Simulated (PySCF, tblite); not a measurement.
# C2H2BrF: protonation, part 4 of 4

tblite 0.8.0 and PySCF 2.14.0. Atoms count from 0.

### 31 Single point (C2H2BrF): LC-wPBE/aug-pcseg-1

Geometry: PBE0-D3(BJ)/def2-SVPD.

The job: settings as JSON, then the geometry in Å.

```
{"job": {"kind": "sp", "xc": "LC-wPBE", "basis": "aug-pcseg-1", "grid": 3}, "charge": 0, "multiplicity": 1}
F     -1.801392     0.388995     0.028705
C     -0.649089    -0.281464     0.000718
C      0.510907     0.365135    -0.011849
Br     2.141559    -0.556422    -0.051215
H     -0.772840    -1.365467    -0.009158
H      0.579294     1.452860    -0.001249
```

Log:

```text
coarse grid: 27936 points
cycle   1  E = -2750.5429444633  dE = -5.661e-01  |g| = 4.516e-01  |ddm| = 4.073e+00
cycle   2  E = -2750.5581080217  dE = -1.516e-02  |g| = 4.398e-01  |ddm| = 1.216e+00
cycle   3  E = -2750.5919576460  dE = -3.385e-02  |g| = 6.137e-02  |ddm| = 4.430e-01
cycle   4  E = -2750.5926523803  dE = -6.947e-04  |g| = 1.951e-02  |ddm| = 1.088e-01
cycle   5  E = -2750.5927680713  dE = -1.157e-04  |g| = 5.227e-03  |ddm| = 5.267e-02
cycle   6  E = -2750.5927791416  dE = -1.107e-05  |g| = 1.278e-03  |ddm| = 2.001e-02
cycle   7  E = -2750.5927800067  dE = -8.651e-07  |g| = 7.377e-04  |ddm| = 5.007e-03
final grid: 82544 points
cycle   8  E = -2750.5927552696  dE = -2.134e-07  |g| = 8.031e-04  |ddm| = 3.283e-03
cycle   9  E = -2750.5927552264  dE =  4.320e-08  |g| = 7.957e-04  |ddm| = 2.063e-03
cycle  10  E = -2750.5927553787  dE = -1.523e-07  |g| = 5.533e-05  |ddm| = 1.083e-03
cycle  11  E = -2750.5927553803  dE = -1.552e-09  |g| = 3.278e-05  |ddm| = 1.574e-04
converged SCF energy = -2750.5927553803
```

It took 24 s on 1 thread of Intel Xeon at 2.50GHz, shared host; peak memory 0.53 GiB.

### 32 Single point (C₂H₃BrF+, FCC=[Br+]): LC-wPBE/aug-pcseg-1

Geometry: PBE0-D3(BJ)/def2-SVPD.

The job: settings as JSON, then the geometry in Å.

```
{"job": {"kind": "sp", "xc": "LC-wPBE", "basis": "aug-pcseg-1", "grid": 3}, "charge": 1, "multiplicity": 1}
F     -1.707522     0.539122     0.080463
C     -0.694745    -0.269856    -0.262630
C      0.597559     0.356749    -0.006639
Br     2.151562    -0.404614    -0.361833
H     -0.743169    -1.234429     0.296997
H      0.623252     1.364539     0.438873
H     -0.759525    -0.566679    -1.335286
```

Log:

```text
coarse grid: 30408 points
cycle   1  E = -2750.6934410044  dE = -6.874e-02  |g| = 7.530e-01  |ddm| = 3.850e+00
cycle   2  E = -2750.6921799081  dE =  1.261e-03  |g| = 8.731e-01  |ddm| = 1.986e+00
cycle   3  E = -2750.8530718153  dE = -1.609e-01  |g| = 7.677e-02  |ddm| = 9.967e-01
cycle   4  E = -2750.8543183259  dE = -1.247e-03  |g| = 2.038e-02  |ddm| = 2.272e-01
cycle   5  E = -2750.8544464189  dE = -1.281e-04  |g| = 7.061e-03  |ddm| = 6.403e-02
cycle   6  E = -2750.8544606655  dE = -1.425e-05  |g| = 2.615e-03  |ddm| = 1.836e-02
cycle   7  E = -2750.8544641817  dE = -3.516e-06  |g| = 8.285e-04  |ddm| = 7.707e-03
final grid: 92352 points
cycle   8  E = -2750.8544232611  dE = -5.645e-07  |g| = 6.802e-04  |ddm| = 3.067e-03
cycle   9  E = -2750.8544233744  dE = -1.133e-07  |g| = 5.630e-04  |ddm| = 1.595e-03
cycle  10  E = -2750.8544234505  dE = -7.602e-08  |g| = 1.184e-04  |ddm| = 6.371e-04
cycle  11  E = -2750.8544234669  dE = -1.645e-08  |g| = 7.499e-05  |ddm| = 4.719e-04
cycle  12  E = -2750.8544234713  dE = -4.431e-09  |g| = 1.020e-05  |ddm| = 3.592e-04
converged SCF energy = -2750.8544234713
```

Run time: 27 s. Hardware: 1 thread of Intel Xeon at 2.50GHz, shared host; peak memory 0.53 GiB.

### 33 Single point (C₂H₃BrF+, F[C@H]1C[Br+]1): LC-wPBE/aug-pcseg-1

Geometry: PBE0-D3(BJ)/def2-SVPD.

The job: settings as JSON, then the geometry in Å.

```
{"job": {"kind": "sp", "xc": "LC-wPBE", "basis": "aug-pcseg-1", "grid": 3}, "charge": 1, "multiplicity": 1}
F     -0.726886     0.263392     1.388601
C     -0.510664    -0.191831     0.211938
C      0.472168     0.450439    -0.637278
Br     1.385202    -1.184004     0.032523
H     -1.257314    -0.903782    -0.162112
H      0.960790     1.350540    -0.249663
H      0.340852     0.373349    -1.721145
```

Log:

```text
coarse grid: 30408 points
cycle   1  E = -2750.7269337013  dE = -2.300e-02  |g| = 7.263e-01  |ddm| = 3.745e+00
cycle   2  E = -2750.7512385724  dE = -2.430e-02  |g| = 7.695e-01  |ddm| = 2.874e+00
cycle   3  E = -2750.8721750915  dE = -1.209e-01  |g| = 8.988e-02  |ddm| = 9.633e-01
cycle   4  E = -2750.8734434430  dE = -1.268e-03  |g| = 3.221e-02  |ddm| = 1.828e-01
cycle   5  E = -2750.8736366914  dE = -1.932e-04  |g| = 1.152e-02  |ddm| = 8.211e-02
cycle   6  E = -2750.8736680194  dE = -3.133e-05  |g| = 1.540e-03  |ddm| = 2.225e-02
cycle   7  E = -2750.8736694282  dE = -1.409e-06  |g| = 4.885e-04  |ddm| = 6.298e-03
final grid: 92352 points
cycle   8  E = -2750.8736445970  dE = -1.285e-07  |g| = 2.609e-04  |ddm| = 2.080e-03
cycle   9  E = -2750.8736446185  dE = -2.147e-08  |g| = 1.790e-04  |ddm| = 7.226e-04
cycle  10  E = -2750.8736446269  dE = -8.407e-09  |g| = 3.906e-05  |ddm| = 3.011e-04
converged SCF energy = -2750.8736446269
```

It took 26 s on 1 thread of Intel Xeon at 2.50GHz, shared host; peak memory 0.53 GiB.

### 34 Single point (C2H3BrF+, F/C=C/[BrH+]): LC-wPBE/aug-pcseg-1

Geometry: PBE0-D3(BJ)/def2-SVPD.

The job: settings as JSON, then the geometry in Å.

```
{"job": {"kind": "sp", "xc": "LC-wPBE", "basis": "aug-pcseg-1", "grid": 3}, "charge": 1, "multiplicity": 1}
F     -1.601034     0.350321     0.339609
C     -0.534584    -0.310365     0.017407
C      0.629774     0.335028    -0.123523
Br     2.108476    -0.703952    -0.695724
H     -0.686401    -1.385925    -0.120833
H      0.831980     1.401057    -0.019940
H      2.767771    -0.917237     0.580454
```

Log:

```text
coarse grid: 30408 points
cycle   1  E = -2750.7498186414  dE = -5.215e-02  |g| = 5.572e-01  |ddm| = 4.065e+00
cycle   2  E = -2750.7972413439  dE = -4.742e-02  |g| = 4.897e-01  |ddm| = 1.548e+00
cycle   3  E = -2750.8364968275  dE = -3.926e-02  |g| = 1.108e-01  |ddm| = 5.136e-01
cycle   4  E = -2750.8385387142  dE = -2.042e-03  |g| = 1.725e-02  |ddm| = 1.572e-01
cycle   5  E = -2750.8386508476  dE = -1.121e-04  |g| = 4.518e-03  |ddm| = 6.374e-02
cycle   6  E = -2750.8386602546  dE = -9.407e-06  |g| = 2.037e-03  |ddm| = 1.602e-02
final grid: 92352 points
cycle   7  E = -2750.8386006358  dE = -1.232e-06  |g| = 1.367e-03  |ddm| = 6.917e-03
cycle   8  E = -2750.8386009459  dE = -3.101e-07  |g| = 1.187e-03  |ddm| = 3.093e-03
cycle   9  E = -2750.8386012590  dE = -3.131e-07  |g| = 1.341e-04  |ddm| = 1.439e-03
cycle  10  E = -2750.8386012721  dE = -1.309e-08  |g| = 1.036e-04  |ddm| = 5.087e-04
cycle  11  E = -2750.8386012766  dE = -4.513e-09  |g| = 8.695e-06  |ddm| = 3.859e-04
converged SCF energy = -2750.8386012766
```

Wall time 25 s (1 thread of Intel Xeon at 2.50GHz, shared host); peak memory 0.53 GiB.

### 35 Protonation: LC-wPBE/aug-pcseg-1

This step combines the energies above: geometries from PBE0-D3(BJ)/def2-SVPD, zero-point and thermal terms from GFN2-xTB.

The job: settings as JSON, then the geometry in Å.

```
{"job": {"kind": "pa", "geom": {"xc": "PBE0", "basis": "def2-SVPD", "d3": "d3bj", "grid": 1}, "level": {"xc": "LC-wPBE", "basis": "aug-pcseg-1", "grid": 3}}, "charge": 0, "multiplicity": 1}
F     -1.801392     0.388995     0.028705
C     -0.649089    -0.281464     0.000718
C      0.510907     0.365135    -0.011849
Br     2.141559    -0.556422    -0.051215
H     -0.772840    -1.365467    -0.009158
H      0.579294     1.452860    -0.001249
```

Output (the driver's rows laid out field by field):

```text
protonation site by site, LC-wPBE/aug-pcseg-1 // PBE0-D3(BJ)/def2-SVPD

row 1
  formula                 C2H3BrF
  charge                  1
  multiplicity            1
  smiles                  FCC=[Br+]
  kept                    yes
  pieces                  1
  point_group             Cs
  atom                    1
  element                 C
  electronic              687.01
  enthalpy                670.55
  free_energy             639.9
  share_gas               4.485e-10

row 2
  formula                 C2H3BrF
  charge                  1
  multiplicity            1
  smiles                  F[C@H]1C[Br+]1
  kept                    no
  pieces                  1
  point_group             C1
  atom                    2
  element                 C
  faults                  thermal_terms_from_another_structure
  bonds                   0 1; 1 2; 1 3; 1 4; 2 3; 2 5; 2 6
  electronic              737.47
  enthalpy                722.31
  free_energy             693.26
  share_gas               1.0

row 3
  formula                 C2H3BrF
  charge                  1
  multiplicity            1
  smiles                  F/C=C/[BrH+]
  kept                    yes
  pieces                  1
  point_group             C1
  atom                    3
  element                 Br
  electronic              645.47
  enthalpy                633.21
  free_energy             605.25
  share_gas               3.813e-16
```

Run time: 1.7 min. Hardware: 1 thread of Intel Xeon at 2.50GHz, shared host; peak memory 0.53 GiB.

Energy given off on adding a proton (kJ/mol, gas phase, 298 K for the thermal columns):

| site | product | electronic | enthalpy | free energy |
| --- | --- | --- | --- | --- |
| C1 | FCC=[Br+] | 687.0 | 670.5 | 639.9 |
| C2 | F[C@H]1C[Br+]1 (rearranged) | 737.5 | 722.3 | 693.3 |
| Br3 | F/C=C/[BrH+] | 645.5 | 633.2 | 605.2 |

The driver flags rows whose values are rough: thermal terms taken from another structure (C2).

### 36 Results

This closing draws on all 4 parts.

```
                                           quantity                  value
          strongest single infrared mode (GFN2-xTB)  1105 cm⁻¹, 175 km/mol
                       zero-point energy (GFN2-xTB)          20.9 kcal/mol
                                        point group                     Cs
               rotational constants (main isotopes)  52.72, 1.66, 1.61 GHz
 proton affinity (−ΔH), C1 (B3LYP-D3(BJ)/def2-TZVP)           687.0 kJ/mol
 proton affinity (−ΔH), C2 (B3LYP-D3(BJ)/def2-TZVP)           736.8 kJ/mol
proton affinity (−ΔH), Br3 (B3LYP-D3(BJ)/def2-TZVP)           647.5 kJ/mol
    proton affinity (−ΔH), C1 (LC-wPBE/aug-pcseg-1)           670.5 kJ/mol
    proton affinity (−ΔH), C2 (LC-wPBE/aug-pcseg-1)           722.3 kJ/mol
```

In words: All 12 modes are real, so the xTB geometry is a minimum. The strongest single mode, at 1105 cm⁻¹, moves mainly C1 and F0. Unscaled tight-binding wavenumbers are off by several per cent, some by more. Its intensities can rank the bands wrongly. Relaxing lowered the energy by 0.007 eV in 2 steps; the close pair that moved most is C2–H5, from 1.078 to 1.090 Å (PBE0/def2-SVPD). No frequency check was run at this level, so the end point may be a saddle. Steps that list no spin-orbit terms leave them out, which matters at and beside the heavy atoms. At B3LYP-D3(BJ)/def2-TZVP the proton affinity (−ΔH) runs from 647.5 kJ/mol (Br3) to 736.8 kJ/mol (C2). The driver flags rows whose values are rough: thermal terms taken from another structure (C2). At LC-wPBE/aug-pcseg-1 the proton affinity (−ΔH) runs from 633.2 kJ/mol (Br3) to 722.3 kJ/mol (C2).
